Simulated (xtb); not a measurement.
# C3H4BF (SMILES C=C1CB1F) at 3 levels

Wanted: a comparison of 3 runs (GFN-FF, GFN2-xTB, GFN1-xTB) of C3H4BF. 

The results are computed with xtb 6.7.1.

1 further run of the same task is left out (set aside as unsound or not needed).

### 1 The structure to begin with

C3H4BF has 9 atoms, charge 0, and is taken as a singlet. SMILES: `C=C1CB1F`. Geometry: optimised at GFN2-xTB.

Bond lengths: C1–C2 1.320 Å, C2–C3 1.522 Å, C2–B4 1.495 Å, C3–B4 1.544 Å, B4–F5 1.315 Å, C1–H6 1.079 Å, C1–H7 1.081 Å, C3–H8 1.084 Å, C3–H9 1.084 Å. Some angles: C1–C2–C3 138.2°, C1–C2–B4 160.2°, C3–C2–B4 61.6°, C2–C3–B4 58.4°, C2–B4–C3 60.1°, C2–B4–F5 151.4°, C3–B4–F5 148.5°, C2–C1–H6 121.5°, C2–C1–H7 122.3°, C2–C3–H8 116.5°.

### 2 Energy and forces at GFN-FF (run 1)

File mol.xyz:

```xyz
9
start
C     -1.42330000    -0.51092000    -0.45019000
C     -0.21041000    -0.01955000    -0.27412000
C      0.81781000     0.09215000     0.84229000
B      1.08867000     0.66049000    -0.56764000
F      1.90316000     1.28948000    -1.38571000
H     -1.92967000    -0.43508000    -1.40002000
H     -1.96531000    -1.00913000     0.34129000
H      0.55255000     0.72202000     1.68380000
H      1.25501000    -0.83575000     1.19320000
```

On the command line:

```
$ xtb --grad --gfnff -- mol.xyz > xtb.out
```

The log of the run:

```text
* xtb version 6.7.1
[...]
         ::                     SUMMARY                     ::
         :::::::::::::::::::::::::::::::::::::::::::::::::::::
         :: total energy              -1.462108334669 Eh    ::
         :: gradient norm              0.043853008056 Eh/a0 ::
         ::.................................................::
         :: bond energy               -1.539039750394 Eh    ::
         :: angle energy               0.037662359385 Eh    ::
         :: torsion energy             0.005799184420 Eh    ::
         :: repulsion energy           0.060997278882 Eh    ::
         :: electrostat energy        -0.024829804775 Eh    ::
         :: dispersion energy         -0.003176893345 Eh    ::
         :: HB energy                 -0.000000000073 Eh    ::
         :: XB energy                  0.000000000000 Eh    ::
         :: bonded atm energy          0.000479291231 Eh    ::
         :: external energy            0.000000000000 Eh    ::
         :: add. restraining           0.000000000000 Eh    ::
         :: total charge               0.000000000000 e     ::
[...]
molecular dipole:
                 x           y           z       tot (Debye)
 q only:       -0.956      -0.685       0.797       3.611
           -------------------------------------------------
          | TOTAL ENERGY               -1.462108334669 Eh   |
          | GRADIENT NORM               0.043853008056 Eh/α |
           -------------------------------------------------
########################################################################
[WARNING] Runtime exception occurred
-1- gfnff_setup: Could not read topology file.
########################################################################
[...]
```

Standard error:

```text
normal termination of xtb
```

It took 0.014 s on 1 thread of Arm Neoverse V1, shared host.

### 3 Energy and forces at GFN2-xTB (run 2)

File .CHRG:

```
0
```

File .UHF:

```
0
```

File coord:

```
$coord
     -2.689647193180     -0.965498871594     -0.850735804045  c
     -0.397617273883     -0.036944145736     -0.518011725282  c
      1.545436921980      0.174138262384      1.591697417511  c
      2.057288140096      1.248145208054     -1.072684137383  b
      3.596451171343      2.436764043182     -2.618612388155  f
     -3.646547810907     -0.822182042302     -2.645654368999  h
     -3.713897649988     -1.906979324144      0.644944629074  h
      1.044168170162      1.364420056502      3.181920848645  h
      2.371625183667     -1.579338608656      2.254821211903  h
$end
```

On the command line:

```
$ xtb coord --json --grad > out.txt 2> xtb.err
```

The log of the run:

```text
* xtb version 6.7.1
[...]
          :  # basis functions                  24          :
[...]
          :  # electrons                        26          :
[...]
          :  Hamiltonian                  GFN2-xTB          :
[...]
          :  net charge                          0          :
          :  unpaired electrons                  0          :
[...]
   *** convergence criteria satisfied after 12 iterations ***
[...]
         ::                     SUMMARY                     ::
         :::::::::::::::::::::::::::::::::::::::::::::::::::::
         :: total energy             -14.367283189017 Eh    ::
         :: gradient norm              0.000612062764 Eh/a0 ::
         :: HOMO-LUMO gap              3.003945752773 eV    ::
         ::.................................................::
         :: SCC energy               -14.558098800058 Eh    ::
         :: -> isotropic ES            0.040006683473 Eh    ::
         :: -> anisotropic ES          0.002730335397 Eh    ::
         :: -> anisotropic XC          0.004180426040 Eh    ::
         :: -> dispersion             -0.003804637771 Eh    ::
         :: repulsion energy           0.190815611041 Eh    ::
         :: add. restraining           0.000000000000 Eh    ::
         :: total charge               0.000000000000 e     ::
         :::::::::::::::::::::::::::::::::::::::::::::::::::::
[...]
        13        2.0000           -0.3818142             -10.3897 (HOMO)
        14                         -0.2714212              -7.3857 (LUMO)
[...]
          | TOTAL ENERGY              -14.367283189017 Eh   |
          | GRADIENT NORM               0.000612062764 Eh/α |
          | HOMO-LUMO GAP               3.003945752773 eV   |
           -------------------------------------------------
[...]
```

Standard error:

```text
normal termination of xtb
```

Run time: 0.026 s. Hardware: 1 thread of Arm Neoverse V1, shared host.

### 4 Energy and forces at GFN1-xTB (run 3)

File struc.tmol:

```
$coord
     -2.689647193180     -0.965498871594     -0.850735804045  c
     -0.397617273883     -0.036944145736     -0.518011725282  c
      1.545436921980      0.174138262384      1.591697417511  c
      2.057288140096      1.248145208054     -1.072684137383  b
      3.596451171343      2.436764043182     -2.618612388155  f
     -3.646547810907     -0.822182042302     -2.645654368999  h
     -3.713897649988     -1.906979324144      0.644944629074  h
      1.044168170162      1.364420056502      3.181920848645  h
      2.371625183667     -1.579338608656      2.254821211903  h
$end
```

On the command line:

```
$ xtb struc.tmol --gfn1 --grad --json | tee out.txt
```

The log of the run:

```text
* xtb version 6.7.1
[...]
          :  # basis functions                  28          :
[...]
          :  # electrons                        26          :
[...]
          :  Hamiltonian                  GFN1-xTB          :
[...]
          :  net charge                          0          :
          :  unpaired electrons                  0          :
[...]
   *** convergence criteria satisfied after 9 iterations ***
[...]
         ::                     SUMMARY                     ::
         :::::::::::::::::::::::::::::::::::::::::::::::::::::
         :: total energy             -14.996923463372 Eh    ::
         :: gradient norm              0.021033733196 Eh/a0 ::
         :: HOMO-LUMO gap              3.254593450200 eV    ::
         ::.................................................::
         :: SCC energy               -15.191201643760 Eh    ::
         :: -> electrostatic           0.016637208173 Eh    ::
         :: repulsion energy           0.196627566224 Eh    ::
         :: dispersion energy         -0.002349385836 Eh    ::
         :: halogen bond corr.         0.000000000000 Eh    ::
         :: add. restraining           0.000000000000 Eh    ::
         :: total charge              -0.000000000000 e     ::
         :::::::::::::::::::::::::::::::::::::::::::::::::::::
[...]
        13        2.0000           -0.4179434             -11.3728 (HOMO)
        14                         -0.2983393              -8.1182 (LUMO)
[...]
          | TOTAL ENERGY              -14.996923463372 Eh   |
          | GRADIENT NORM               0.021033733196 Eh/α |
          | HOMO-LUMO GAP               3.254593450200 eV   |
           -------------------------------------------------
[...]
```

Standard error:

```text
normal termination of xtb
```

Wall time 0.022 s (1 thread of Arm Neoverse V1, shared host).

### 5 The series

```
run     level  energy (Eh)  dipole moment (D)  dispersion energy (kJ/mol)  largest force (eV/Å)  wall time
  1    GFN-FF    -1.462108               3.61                       -8.34                 1.375    0.014 s
  2  GFN2-xTB   -14.367283               1.32                       -9.99                 0.017    0.026 s
  3  GFN1-xTB   -14.996923               1.31                       -6.17                 0.808    0.022 s
```

### 6 Results

| quantity | value |
| --- | --- |
| run 3: total energy | -14.99692 Eh |
| run 3: dipole moment | 1.31 D |
| run 3: HOMO energy | -11.37 eV |
| run 3: LUMO energy | -8.12 eV |
| run 3: HOMO–LUMO gap | 3.25 eV |
| run 3: dispersion energy | -6.17 kJ/mol |
| run 3: largest force on an atom | 0.808 eV/Å |

**Reading.** The dipole moment (its size) runs from 1.31 D (GFN1-xTB) to 3.61 D (GFN-FF). Force-field and semi-empirical energies have zeros of their own, so their totals don't compare. All runs together took 0.062 s, the longest 0.026 s.
